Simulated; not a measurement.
# Li+ + ClCl (LiCl₂+): an exchange reaction of three atoms

A grid of calculations on Li+ + ClCl (the system Li + Cl₂), charge +1, to see where the energy is lowest and how it rises around there.

Computed with an electronic-structure code. Level: RHF/def2-TZVPD.

**1. The part Li+ alone, at the geometry typed**

Input file input.yaml:

```yaml
crystal:
  periodic: [false, false, false]
  atoms:
    - { symbol: Li, position_ang: [0.0, 0.0, 0.0] }
total_charge: 1
basis:
  gaussian: { orbitals: def2-TZVPD }
hamiltonian:
  xc: hf
```

The run is started by

```console
> dft run input.yaml --threads 1 --pin off --max-ram 2560MiB --backend cpu --events-out ev --progress --plain --runs-dir out
```

Standard output:

```text
Warning: RAYON_NUM_THREADS=1 ignored (pool sized by the plan → 1); use --threads N
Engine: dft, aarch64-unknown-linux-gnu
Functional definition: HF
  exchange = exact_x
  correlation = 0
148 factors; their error is unknown
mean field evaluation 1: about -196.9117 eV, gradient 2.2e-2 eV
mean field evaluation 2: about -196.9117 eV, gradient 2.2e-2 eV
mean field evaluation 4: about -196.9117 eV, gradient 2.2e-2 eV
mean field -196.91172372 eV, -7.2363723751 hartree, gradient 2.2e-5 eV, S^2 0.000000; 0 other end points of the search recorded, 0 dependent functions left out
reference -196.91172372 eV, -7.2363723751 hartree; 1, 1 occupied and 16, 16 virtual orbitals, 148 factors
Total energy: -196.91172372 eV, -7.2363723751 hartree
```

It took 0.11 s on 1 thread of Arm Neoverse N1, shared host; peak memory 0.055 GiB.

**2. Reference run: Cl2, relaxed**

Input file input.yaml:

```yaml
crystal:
  periodic: [false, false, false]
  atoms:
    - { symbol: Cl, position_ang: [0.0, 0.0, 0.0] }
    - { symbol: Cl, position_ang: [2.04, 0.0, 0.0] }
basis:
  gaussian: { orbitals: def2-TZVPD }
hamiltonian:
  xc: hf
output:
  forces: true
relax:
  f_tol: 0.003
  max_steps: 120
```

The run is started by

```console
> dft run input.yaml --threads 1 --pin off --max-ram 2560MiB --backend cpu --events-out ev --progress --plain --runs-dir out
```

Standard output, shortened:

```text
Warning: RAYON_NUM_THREADS=1 ignored (pool sized by the plan → 1); use --threads N
[...]
[... 1 set-up line as earlier in the session ...]
[...]
688 factors; their error is unknown
[...]
mean field -25006.79318277 eV, -918.9826992535 hartree, gradient 1.2e-5 eV, S^2 0.000000; 0 other end points of the search recorded, 0 dependent functions left out
[...]
reference -25006.79318277 eV, -918.9826992535 hartree; 17, 17 occupied and 75, 75 virtual orbitals, 688 factors
relax step   1: F+E_penalty+E_count = -25006.79318277 eV  Δ(F+E_penalty+E_count) = +0.000e0 eV  max|allowed force component| = 1.376e0 eV/Å  Δτ_max = 0.0000 Å  (30 SCF iters, accepted)
[...]
relax step   2: F+E_penalty+E_count = -25006.83815679 eV  Δ(F+E_penalty+E_count) = -4.497e-2 eV  max|allowed force component| = 3.204e-1 eV/Å  Δτ_max = 0.0389 Å  (28 SCF iters, accepted)
[...]
relax step   3: F+E_penalty+E_count = -25006.84017776 eV  Δ(F+E_penalty+E_count) = -2.021e-3 eV  max|allowed force component| = 2.141e-3 eV/Å  Δτ_max = 0.0064 Å  (28 SCF iters, accepted)
688 factors; their error is unknown
[...]
mean field -25006.84017776 eV, -918.9844262877 hartree, gradient 7.2e-6 eV, S^2 0.000000; 1 other end points of the search recorded, 0 dependent functions left out
[...]
reference -25006.84017776 eV, -918.9844262877 hartree; 17, 17 occupied and 75, 75 virtual orbitals, 688 factors
Total energy: -25006.84017776 eV, -918.9844262877 hartree
Atom 0 at     0.032489     0.000000    -0.000000 Å, force     0.002141     0.000000     0.000000 eV/Å
Atom 1 at     2.007511    -0.000000     0.000000 Å, force    -0.002141    -0.000000    -0.000000 eV/Å
Dipole moment:    -0.000000     0.000000     0.000000 e Å
```

Wall time 5.1 s (1 thread of Arm Neoverse N1, shared host); peak memory 0.13 GiB.

Along the way:

```tsv
step	energy from step 1 (eV)	largest force component (eV/Å)
1	0.0000	1.3762
2	-0.0450	0.3204
3	-0.0470	0.0021
```

The bond:

```tsv
bond	before (Å)	after (Å)	change (Å)
Cl1–Cl2	2.040	1.975	-0.065
```

**3. The grid**

The axes are (1) distance Li1–Cl2: 17 values from 1.840 to 3.840 Å; (2) distance Cl2–Cl3: 17 values from 1.632 to 3.632 Å.

Nothing else is relaxed (the angle Li1–Cl2–Cl3 is fixed at 120 degrees). Energies count from Li with charge +1 far from the relaxed ClCl (each part in its own basis). Points are written as (first, second).

Of the runs on the grid, 3 are shown in the steps below; the others differ only in the two coordinates.

**4. The run at (2.399 Å, 1.962 Å)**

Input file input.yaml:

```yaml
crystal:
  periodic: [false, false, false]
  atoms:
    - { symbol: Li, position_ang: [-2.399, 0.0, 0.0] }
    - { symbol: Cl, position_ang: [0.0, 0.0, 0.0] }
    - { symbol: Cl, position_ang: [0.981, 1.699142, 0.0] }
total_charge: 1
basis:
  gaussian: { orbitals: def2-TZVPD }
hamiltonian:
  xc: hf
output:
  forces: true
```

The run is started by

```console
> dft run input.yaml --threads 1 --pin off --max-ram 2560MiB --backend cpu --events-out ev --progress --plain --runs-dir out
```

Standard output, shortened:

```text
Warning: RAYON_NUM_THREADS=1 ignored (pool sized by the plan → 1); use --threads N
[...]
[... 1 set-up line as earlier in the session ...]
[...]
869 factors; their error is unknown
[...]
mean field -25204.19147882 eV, -926.2369528319 hartree, gradient 1.5e-5 eV, S^2 0.000000; 0 other end points of the search recorded, 0 dependent functions left out
[...]
reference -25204.19147882 eV, -926.2369528319 hartree; 18, 18 occupied and 91, 91 virtual orbitals, 869 factors
Total energy: -25204.19147882 eV, -926.2369528319 hartree
Atom 0 at    -2.399000     0.000000     0.000000 Å, force    -0.005942     0.145516    -0.000000 eV/Å
Atom 1 at     0.000000     0.000000     0.000000 Å, force    -0.031868    -0.566860     0.000000 eV/Å
Atom 2 at     0.981000     1.699142     0.000000 Å, force     0.037810     0.421344    -0.000000 eV/Å
Dipole moment:    -2.166429    -0.560832     0.000000 e Å
```

It took 2.2 s on 1 thread of Arm Neoverse N1, shared host; peak memory 0.16 GiB.

That is −10 kcal/mol from the zero.

**5. Grid point (2.399 Å, 3.159 Å)**

input.yaml: that of step 4 with these lines changed.

```diff
@@ -5,3 +5,3 @@
     - { symbol: Cl, position_ang: [0.0, 0.0, 0.0] }
-    - { symbol: Cl, position_ang: [0.981, 1.699142, 0.0] }
+    - { symbol: Cl, position_ang: [1.5795, 2.735774, 0.0] }
 total_charge: 1
```

The run is started by

```console
> dft run input.yaml --threads 1 --pin off --max-ram 2560MiB --backend cpu --events-out ev --progress --plain --runs-dir out
```

Standard output, shortened:

```text
Warning: RAYON_NUM_THREADS=1 ignored (pool sized by the plan → 1); use --threads N
[...]
[... 1 set-up line as earlier in the session ...]
[...]
869 factors; their error is unknown
[...]
mean field -25200.43065123 eV, -926.0987449674 hartree, gradient 1.3e-5 eV, S^2 0.000000; 0 other end points of the search recorded, 0 dependent functions left out
[...]
reference -25200.43065123 eV, -926.0987449674 hartree; 18, 18 occupied and 91, 91 virtual orbitals, 869 factors
Total energy: -25200.43065123 eV, -926.0987449674 hartree
Atom 0 at    -2.399000     0.000000     0.000000 Å, force     0.326993     0.087266    -0.000000 eV/Å
Atom 1 at     0.000000     0.000000     0.000000 Å, force     0.987585     2.057105     0.000000 eV/Å
Atom 2 at     1.579500     2.735774     0.000000 Å, force    -1.314577    -2.144372     0.000000 eV/Å
Dipole moment:    -1.967596    -0.292708    -0.000000 e Å
```

Wall time 5.9 s (1 thread of Arm Neoverse N1, shared host); peak memory 0.21 GiB.

Energy on the map's scale: 77 kcal/mol.

**6. Point (1.894 Å, 2.444 Å)**

Input file input.yaml:

```yaml
crystal:
  periodic: [false, false, false]
  atoms:
    - { symbol: Li, position_ang: [-1.894, 0.0, 0.0] }
    - { symbol: Cl, position_ang: [0.0, 0.0, 0.0] }
    - { symbol: Cl, position_ang: [1.222, 2.116566, 0.0] }
total_charge: 1
basis:
  gaussian: { orbitals: def2-TZVPD }
hamiltonian:
  xc: hf
output:
  forces: true
```

The run is started by

```console
> dft run input.yaml --threads 1 --pin off --max-ram 2560MiB --backend cpu --events-out ev --progress --plain --runs-dir out
```

Standard output, shortened:

```text
Warning: RAYON_NUM_THREADS=1 ignored (pool sized by the plan → 1); use --threads N
[...]
[... 1 set-up line as earlier in the session ...]
[...]
869 factors; their error is unknown
[...]
mean field -25202.31461165 eV, -926.1679792358 hartree, gradient 2.7e-5 eV, S^2 0.000000; 0 other end points of the search recorded, 0 dependent functions left out
[...]
reference -25202.31461165 eV, -926.1679792358 hartree; 18, 18 occupied and 91, 91 virtual orbitals, 869 factors
Total energy: -25202.31461165 eV, -926.1679792358 hartree
Atom 0 at    -1.894000     0.000000     0.000000 Å, force    -3.382762     0.178429     0.000000 eV/Å
Atom 1 at     0.000000     0.000000     0.000000 Å, force     5.419231     3.072286     0.000000 eV/Å
Atom 2 at     1.222000     2.116566     0.000000 Å, force    -2.036469    -3.250716    -0.000000 eV/Å
Dipole moment:    -1.570557    -0.398943    -0.000000 e Å
```

Run time: 2.5 s. Hardware: 1 thread of Arm Neoverse N1, shared host; peak memory 0.16 GiB.

On the map this point reads 33 kcal/mol.

**7. Energy over the grid**

289 points were computed. Energies in kcal/mol, from Li with charge +1 far from the relaxed ClCl (each part in its own basis); the table lists every other line.

```
distance Cl2–Cl3 (Å) ↓, distance Li1–Cl2 (Å) →  1.840  1.974  2.170  2.399  2.652  2.926  3.216  3.521  3.840
                                         3.632    110    102     97     98    102    106    109    112    114
                                         3.313     98     89     84     85     88     91     95     97     99
                                         3.008     82     73     67     67     70     73     76     78     80
                                         2.718     61     52     46     45     47     50     52     54     56
                                         2.444     38     28     22     21     22     24     26     28     29
                                         2.191     17      7      0     −1      0      2      4      6      7
                                         1.962      9     −2     −8    −10     −9     −7     −5     −4     −3
                                         1.766     26     16      9      7      8     10     12     13     14
                                         1.632     67     57     50     48     49     50     52     54     55
```

The largest force on an atom (eV/Å) at each point:

```csv
"distance Cl2–Cl3 (Å) ↓, distance Li1–Cl2 (Å) →",1.840,1.974,2.170,2.399,2.652,2.926,3.216,3.521,3.840
3.632,4.7,2.8,1.6,1.5,1.6,1.7,1.7,1.7,1.8
3.313,5.2,3.4,2.2,2.2,2.2,2.3,2.3,2.4,2.4
3.008,5.9,4.1,3.0,2.9,3.0,3.1,3.1,3.2,3.2
2.718,6.6,4.9,3.8,3.7,3.7,3.8,3.9,3.9,3.9
2.444,7.1,5.3,4.2,4.0,4.1,4.1,4.2,4.2,4.2
2.191,6.5,4.7,3.4,3.1,3.2,3.2,3.2,3.3,3.3
1.962,4.5,2.4,1.0,0.6,0.6,0.6,0.5,0.5,0.4
1.766,8.4,8.3,8.3,8.4,8.5,8.5,8.4,8.4,8.4
1.632,19.2,19.2,19.1,19.2,19.3,19.3,19.3,19.3,19.3
```

**8. Summary of results**

```
                       quantity                                                                             value
                   lowest point                                                  (2.399 Å, 1.962 Å), −10 kcal/mol
         highest computed point                                 (3.840 Å, 3.632 Å), 125 kcal/mol above the lowest
largest force on an atom (eV/Å)  0.4 at (3.840 Å, 1.962 Å) to 19.3 at (2.926 Å, 1.632 Å); 0.6 at the lowest point
        time for the whole task                                                   18 min on 1 thread, shared host
```

**Reading.** The lowest computed point is at (2.399 Å, 1.962 Å), −10 kcal/mol from Li with charge +1 far from the relaxed ClCl (each part in its own basis). No other kind of well shows on this grid. The highest computed point, (3.840 Å, 3.632 Å), lies 125 kcal/mol above the lowest. Round the minimum the two coordinates are nearly uncoupled. The reference is spin-restricted, so regions with a bond pulled apart lie too high.
